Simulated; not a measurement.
# SiSnTe3: one candidate of a structure search, part 2 of 2

The task: take a trial cell of SiSnTe3 to zero force and stress.

DFT PBE, scalar-relativistic, plane waves, PAW. The steps go on from the part before.

### Step 4. Relaxation on the finer mesh

The end of the coarse run is made exact in the group found at a tolerance of 0.06 Å and reduced to its primitive cell.

input.yaml reads:

```yaml
crystal:
  lattice:
    - [5.6632408259, 0.0, 0.0]
    - [0.0, 5.6632408259, 0.0]
    - [0.0, 0.0, 5.6632408259]
  atoms:
    - { symbol: Si, position: [0.0, 0.0, 0.0] }
    - { symbol: Sn, position: [0.5, 0.5, 0.5] }
    - { symbol: Te, position: [0.0, 0.5, 0.5] }
    - { symbol: Te, position: [0.5, 0.0, 0.5] }
    - { symbol: Te, position: [0.5, 0.5, 0.0] }
basis:
  ecutwfc: 420
kpoints:
  mp_grid: { grid: [8, 8, 8] }
hamiltonian:
  xc: pbe
scf:
  occupations: { method: gaussian, width: 0.1 }
output:
  forces: true
  stress: true
  eigenvalues: true
relax:
  adjacent_minimum: "off"
  f_tol: 0.01
  max_steps: 80
  cell: { stress_tol: 0.05 }
```

Launch:

```
> dft run input.yaml --threads 1 --pin off --max-ram 2560MiB --backend cpu --events-out ev --progress --plain --runs-dir out
```

The program printed, cut to the lines that bear on the results:

```text
Warning: RAYON_NUM_THREADS=1 ignored (pool sized by the plan → 1); use --threads N
[...]
Pseudopotentials: kind: paw
Pseudopotential: Si, paw, valence charge 4, recommended cutoff 420 eV (normal), Si.paw
Pseudopotential: Sn, paw, valence charge 14, recommended cutoff 420 eV (normal), Sn.paw
Pseudopotential: Te, paw, valence charge 16, recommended cutoff 420 eV (normal), Te.paw
Functional definition: PBE
[...]
Crystal: 5 atoms, lattice volume = 181.633 Å³
Basis set: ecut = 420 eV, 3575 PW (Γ), exchange–correlation on 80×80×80 points (8 copies of the dense FFT grid, shifted against one another)
Bands: 40, of which v1, the nominal top of the filled ones, is band 33 counted from 1 (32 counted from 0)
Symmetry: 48 space group operations
Space group: Pm-3m (ITA 221), of the structure as read, at distance tolerance 5.7e-5 Å
k-points: 35 of 512
[...]
        0.008595      -0.000000      -0.000000
       -0.000000       0.008595      -0.000000
       -0.000000      -0.000000       0.008595
  P = ⅓ Tr σ = 0.0086 GPa (0.086 kbar)
--- Band table (eV; the first three rows and the last of 35) ---
[...]
--- Relaxed structure (2 steps of the walk, 2 accepted, 1 SCFs on fresh bases) ---
  F+E_penalty+E_count = -27595.65073618 eV   max|allowed force component| = 1.267e-29 eV/Å   (the final SCF, on the basis selected at the relaxed cell)
  cell:  # Å, volume = 181.9033 Å³
    - [5.666046933882181, -3.209883240645393e-35, -3.209883240645393e-35]
    - [-3.209883240645393e-35, 5.666046933882181, 4.012354050806741e-36]
    - [-3.209883240645393e-35, 4.012354050806741e-36, 5.666046933882181]
  atoms:
    - { symbol: Si, position: [1.544509954575106e-35, -1.2186041843436615e-35, 1.7003779316423184e-36] }
    - { symbol: Sn, position: [0.5, 0.5, 0.5] }
    - { symbol: Te, position: [-5.809624599777923e-36, 0.5, 0.5] }
    - { symbol: Te, position: [0.5, 1.2752834487317384e-36, 0.5] }
    - { symbol: Te, position: [0.5, 0.5, 9.918871267913525e-37] }
```

Wall time 93 s (1 thread of Intel Xeon at 2.50GHz (Skylake/Cascade Lake), shared host); peak memory 0.57 GiB.

Step by step:

| step | E - E(step 1) (eV/cell) | largest force component (eV/Å) | pressure (GPa) | volume (Å³) |
| --- | --- | --- | --- | --- |
| 1 | 0.0000 | 0.0000 | 0.06 | 181.63 |
| 2 | 0.0000 | 0.0000 | 0.01 | 181.90 |
| 3 | -0.0001 | 0.0000 | 0.01 | 181.90 |

Step 1 is the start. Step 3 repeats the geometry before it on a plane-wave basis chosen anew for that cell, so its energy need not be comparable with the rows above.

|  | before | after | change |
| --- | --- | --- | --- |
| a (Å) | 5.663 | 5.666 | 0.0 % |
| b (Å) | 5.663 | 5.666 | 0.0 % |
| c (Å) | 5.663 | 5.666 | 0.0 % |
| volume (Å³/atom) | 36.33 | 36.38 | +0.1 % |
| shortest distance (Å) | 2.832 | 2.833 | 0.0 % |
| space group (0.01 Å) | Pm-3m | Pm-3m | same |

Forces and stress were held to the start's 48 operations: a distortion of lower symmetry was not tested.

### Step 5. A run with other settings

input.yaml reads:

```yaml
crystal:
  lattice:
    - [5.6660469339, 0.0, 0.0]
    - [0.0, 5.6660469339, 0.0]
    - [0.0, 0.0, 5.6660469339]
  atoms:
    - { symbol: Si, position: [0.0, 0.0, 0.0] }
    - { symbol: Sn, position: [0.5, 0.5, 0.5] }
    - { symbol: Te, position: [0.0, 0.5, 0.5] }
    - { symbol: Te, position: [0.5, 0.0, 0.5] }
    - { symbol: Te, position: [0.5, 0.5, 0.0] }
basis:
  ecutwfc: 420
kpoints:
  mp_grid: { grid: [1, 1, 1] }
hamiltonian:
  xc: pbe
scf:
  occupations: { method: gaussian, width: 0.1 }
  max_iter: 75
output:
  forces: true
  eigenvalues: true
  stress: true
```

Launch:

```
> dft run input.yaml --threads 1 --pin off --max-ram 2560MiB --backend cpu --events-out ev --progress --plain --runs-dir out
```

The program printed, cut to the lines that bear on the results:

```text
Warning: RAYON_NUM_THREADS=1 ignored (pool sized by the plan → 1); use --threads N
[...]
[... 5 set-up lines as earlier in the session ...]
[...]
Crystal: 5 atoms, lattice volume = 181.903 Å³
Basis set: ecut = 420 eV, 3575 PW (Γ), exchange–correlation on 80×80×80 points (8 copies of the dense FFT grid, shifted against one another)
Bands: 40, of which v1, the nominal top of the filled ones, is band 33 counted from 1 (32 counted from 0)
[... 2 set-up lines as earlier in the session ...]
k-points: 1
[...]
SCF iter   1: F=—  HF=-27597.844278 eV  |F-HF|=—  |Δ(HF+E_count)|=         —  Δρ=1.68e-2  dr2=1.42e0  ethr=1.77e-3  ⟨swp⟩=6.0  Hψ=161  notcnv=0
[...]
SCF iter  11: F=-27597.339130 eV  HF=-27597.339130 eV  |F-HF|=6.10e-9  |Δ(HF+E_count)|=   6.11e-7  Δρ=3.47e-6  dr2=3.90e-8  ethr=1.52e-10  ⟨swp⟩=12.0  Hψ=225  notcnv=0
[...]
SCF converged after 11 iterations
Free energy (F): -27597.339130 eV
[...]
E sigma→0 (E₀):  -27597.261954 eV
Entropy (-TS):   -0.154351 eV (-30.870 meV/atom)
Fermi energy:    5.290942 eV
[...]
--- Forces (eV/Å), atoms counted from 1 ---
  atom   1  Si    -0.00000000     0.00000000    -0.00000000
  atom   2  Sn     0.00000000    -0.00000000     0.00000000
  atom   3  Te     0.00000000    -0.00000000     0.00000000
  atom   4  Te    -0.00000000    -0.00000000     0.00000000
  atom   5  Te    -0.00000000    -0.00000000     0.00000000
[...]
--- Stress (GPa, compression-positive) ---
        3.913930      -0.000000       0.000000
       -0.000000       3.913930       0.000000
        0.000000       0.000000       3.913930
  P = ⅓ Tr σ = 3.9139 GPa (39.139 kbar)
--- Band table (eV) ---
[...]
```

It took 3.5 s on 1 thread of Intel Xeon at 2.50GHz (Skylake/Cascade Lake), shared host; peak memory 0.36 GiB.

### Step 6. A look at that input

The program finished normally. That alone doesn't make the input a sound one.

The suspect setting: kpoints.mp_grid.grid is [1, 1, 1]. One k-point can't sample the Brillouin zone of so small a cell.

To undo it: set kpoints.mp_grid.grid to [8, 8, 8].

```csv
run,ending,energy change,pressure (GPa),gap (eV),force (eV/Å),cycles,time
step 4,converged,0,0.0,0.00,0.00,-,93 s
altered,converged,-337.7 meV/atom,3.9,0.00,0.00,11,3.5 s
```

Changing the k-point mesh moves the energy by -337.7 meV/atom, and the pressure goes from 0.0 to 3.9 GPa. Sampling errors of the energy have no fixed sign.

### Step 7. Results

The summary covers parts 1 to 2. Changes of volume or cell count from the first structure of part 1.

| quantity | value |
| --- | --- |
| symmetry at the end (tolerance 0.05 Å) | space group Pm-3m (No. 221) |
| conventional cell | a = 5.666 Å, b = 5.666 Å, c = 5.666 Å, α = 90.00°, β = 90.00°, γ = 90.00° |
| volume | 36.38 Å³/atom |
| energy over the elements, grey Sn | +0.85 eV/atom |
| gap on the mesh | none (metal) |

The space group Pm-3m (No. 221) is kept, and the volume per atom grows by 17.7 % from the first guess. The formation energy is positive, so the separate elements lie lower. No finished test with a distortion of lower symmetry is shown, so the end may be a saddle point. The runs treat Te without spin-orbit coupling.
